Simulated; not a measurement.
**An O vacancy in rutile SnO2, 71 atoms, charge 0**

How high is the barrier for this jump? The start is relaxed, a band joins it to the far end, and PBEsol and HSE06 are the levels used.

Method: density functional theory, PAW datasets, plane waves.

### Step 1. Starting point

71 atoms (24 Sn, 47 O); a = 9.538 Å, b = 9.538 Å, c = 9.636 Å, α = 90.00°, β = 90.00°, γ = 90.00°. All atoms were shaken off their sites by about 0.02 Å along each axis; atoms next to an added one may be pushed further to make room. Defect site 1: (0.597, 0.403, 0.500).

The runs, in order: (2) PBEsol relaxation at the single k point (¼, ¼, ¼), on 1 × NVIDIA H100 80GB HBM3 with 4 threads of AMD EPYC 7R13; (3) HSE06 single point at the single k point (¼, ¼, ¼), on 1 × NVIDIA H100 80GB HBM3 with 4 threads of AMD EPYC 7R13; (4) PBEsol band at the single k point (¼, ¼, ¼), on 1 × NVIDIA H100 80GB HBM3 with 4 threads of AMD EPYC 7R13; (5) HSE06 single point at the single k point (¼, ¼, ¼), on 1 × NVIDIA H100 80GB HBM3 with 4 threads of AMD EPYC 7R13.

### Step 2. Relaxation of the positions (PBEsol)

File in.yaml:

```yaml
crystal:
  lattice:
    - [9.538092, 0.000000, 0.000000]
    - [0.000000, 9.538092, 0.000000]
    - [0.000000, 0.000000, 9.636303]
  atoms:
    - { symbol: Sn, position: [0.001443, 0.000950, 0.999868] }
    - { symbol: Sn, position: [0.001763, 0.997853, 0.330973] }
    - { symbol: Sn, position: [0.995967, 0.997145, 0.668001] }
    - { symbol: Sn, position: [0.000093, 0.500877, 0.996139] }
    - { symbol: Sn, position: [0.001033, 0.501789, 0.332937] }
    - { symbol: Sn, position: [0.000652, 0.499379, 0.666529] }
    - { symbol: Sn, position: [0.498732, 0.999713, 0.997445] }
    - { symbol: Sn, position: [0.499604, 0.006343, 0.330890] }
    - { symbol: Sn, position: [0.500882, 0.999334, 0.667434] }
    - { symbol: Sn, position: [0.500468, 0.500879, 0.995373] }
    - { symbol: Sn, position: [0.499853, 0.501481, 0.333268] }
    - { symbol: Sn, position: [0.502978, 0.499813, 0.663345] }
    - { symbol: Sn, position: [0.249702, 0.248442, 0.166969] }
    - { symbol: Sn, position: [0.252224, 0.250380, 0.499775] }
    - { symbol: Sn, position: [0.249508, 0.250462, 0.833857] }
    - { symbol: Sn, position: [0.250689, 0.751470, 0.169002] }
    - { symbol: Sn, position: [0.249517, 0.749252, 0.502911] }
    - { symbol: Sn, position: [0.248751, 0.750572, 0.832358] }
    - { symbol: Sn, position: [0.748927, 0.246549, 0.166366] }
    - { symbol: Sn, position: [0.749594, 0.248213, 0.502253] }
    - { symbol: Sn, position: [0.749469, 0.248367, 0.834706] }
    - { symbol: Sn, position: [0.749584, 0.748311, 0.166897] }
    - { symbol: Sn, position: [0.748546, 0.750983, 0.500885] }
    - { symbol: Sn, position: [0.747181, 0.751994, 0.835950] }
    - { symbol: O, position: [0.151120, 0.155084, 0.000677] }
    - { symbol: O, position: [0.152200, 0.152042, 0.334288] }
    - { symbol: O, position: [0.151599, 0.152201, 0.668215] }
    - { symbol: O, position: [0.153914, 0.654831, 0.001002] }
    - { symbol: O, position: [0.155172, 0.651822, 0.333034] }
    - { symbol: O, position: [0.158570, 0.653701, 0.663154] }
    - { symbol: O, position: [0.656258, 0.152037, 0.000825] }
    - { symbol: O, position: [0.655956, 0.154714, 0.333498] }
    - { symbol: O, position: [0.651211, 0.155261, 0.666426] }
    - { symbol: O, position: [0.653587, 0.654861, 0.003098] }
    - { symbol: O, position: [0.657148, 0.652585, 0.332760] }
    - { symbol: O, position: [0.653911, 0.654914, 0.665436] }
    - { symbol: O, position: [0.346014, 0.345833, 0.004474] }
    - { symbol: O, position: [0.348133, 0.344053, 0.329978] }
    - { symbol: O, position: [0.347521, 0.346124, 0.662977] }
    - { symbol: O, position: [0.345389, 0.848198, 0.000817] }
    - { symbol: O, position: [0.347536, 0.845491, 0.332422] }
    - { symbol: O, position: [0.344248, 0.853392, 0.665093] }
    - { symbol: O, position: [0.844458, 0.347756, 0.998847] }
    - { symbol: O, position: [0.845024, 0.345229, 0.332698] }
    - { symbol: O, position: [0.846394, 0.347247, 0.665642] }
    - { symbol: O, position: [0.847663, 0.848395, 0.999940] }
    - { symbol: O, position: [0.849461, 0.849815, 0.328970] }
    - { symbol: O, position: [0.847688, 0.845957, 0.664784] }
    - { symbol: O, position: [0.099135, 0.401119, 0.166912] }
    - { symbol: O, position: [0.096584, 0.401712, 0.500610] }
    - { symbol: O, position: [0.091251, 0.400927, 0.834440] }
    - { symbol: O, position: [0.095135, 0.901817, 0.164145] }
    - { symbol: O, position: [0.097039, 0.901184, 0.498560] }
    - { symbol: O, position: [0.091343, 0.905653, 0.835631] }
    - { symbol: O, position: [0.595640, 0.402302, 0.167068] }
    - { symbol: O, position: [0.596622, 0.406091, 0.831886] }
    - { symbol: O, position: [0.597757, 0.907174, 0.163448] }
    - { symbol: O, position: [0.597283, 0.902141, 0.498280] }
    - { symbol: O, position: [0.595427, 0.906397, 0.833658] }
    - { symbol: O, position: [0.401530, 0.097613, 0.166391] }
    - { symbol: O, position: [0.403446, 0.100656, 0.498322] }
    - { symbol: O, position: [0.400448, 0.096605, 0.834566] }
    - { symbol: O, position: [0.405416, 0.599063, 0.165636] }
    - { symbol: O, position: [0.402590, 0.595000, 0.501238] }
    - { symbol: O, position: [0.404177, 0.593256, 0.833983] }
    - { symbol: O, position: [0.907550, 0.097688, 0.165523] }
    - { symbol: O, position: [0.903214, 0.096731, 0.502748] }
    - { symbol: O, position: [0.901812, 0.095938, 0.835340] }
    - { symbol: O, position: [0.902114, 0.600522, 0.164809] }
    - { symbol: O, position: [0.901733, 0.597246, 0.497053] }
    - { symbol: O, position: [0.903476, 0.596983, 0.837519] }
  symmetry: { detect: false }
kpoints:
  mp_grid: { grid: [1, 1, 1], shift: [0.25, 0.25, 0.25] }
hamiltonian:
  xc: pbesol
scf:
  occupations: { method: fermi_dirac, width: 0.01 }
relax:
  f_tol: 0.03
  max_steps: 80
  escape_saddle: false
  adjacent_minimum: "off"
output:
  forces: true
  eigenvalues: true
  populations: true
```

On the command line:

```bash
$ dft run in.yaml --threads 4 --pin off --max-ram 61750MiB --runs-dir r --events-out ev --progress --plain --backend cuda --devices 0, --max-vram 37GiB
```

Further steps of the session: HSE06 single point; Nudged elastic band for the jump; HSE06 on the same atoms.

**Question.** What will these runs give? Wanted: for each run, top filled to lowest empty.

**Answer**, as computed:

```
                   level        time  top filled to lowest empty (eV)
      PBEsol, relaxation  16 s (GPU)                             1.38
                   HSE06  41 s (GPU)                             2.14
HSE06, at the band's top  39 s (GPU)                             1.31
```

```
                   quantity                             value
                 relaxation  4 recorded steps, 0.70 eV gained
              largest shift                      0.07 Å (O32)
barrier forwards, backwards                     2.10, 2.10 eV
                       jump                       O by 2.62 Å
            band iterations                                 7
    top less start by HSE06                           2.54 eV
```

The relaxation lowers the energy by 0.70 eV; the largest shift is 0.07 Å (O32). Part of this undoes the random shake of the start. The PBEsol barrier is 2.10 eV forwards and 2.10 eV back, about 81 times kT at 300 K. The cell's size and k points aren't converged for it. The top is a first-order saddle. On the same two geometries HSE06 gives 2.54 eV. At the same k points, PBEsol gives a spacing 0.76 eV smaller than the 2.14 eV of HSE06. In a defect cell this spacing can involve defect levels, so it need not be the gap.
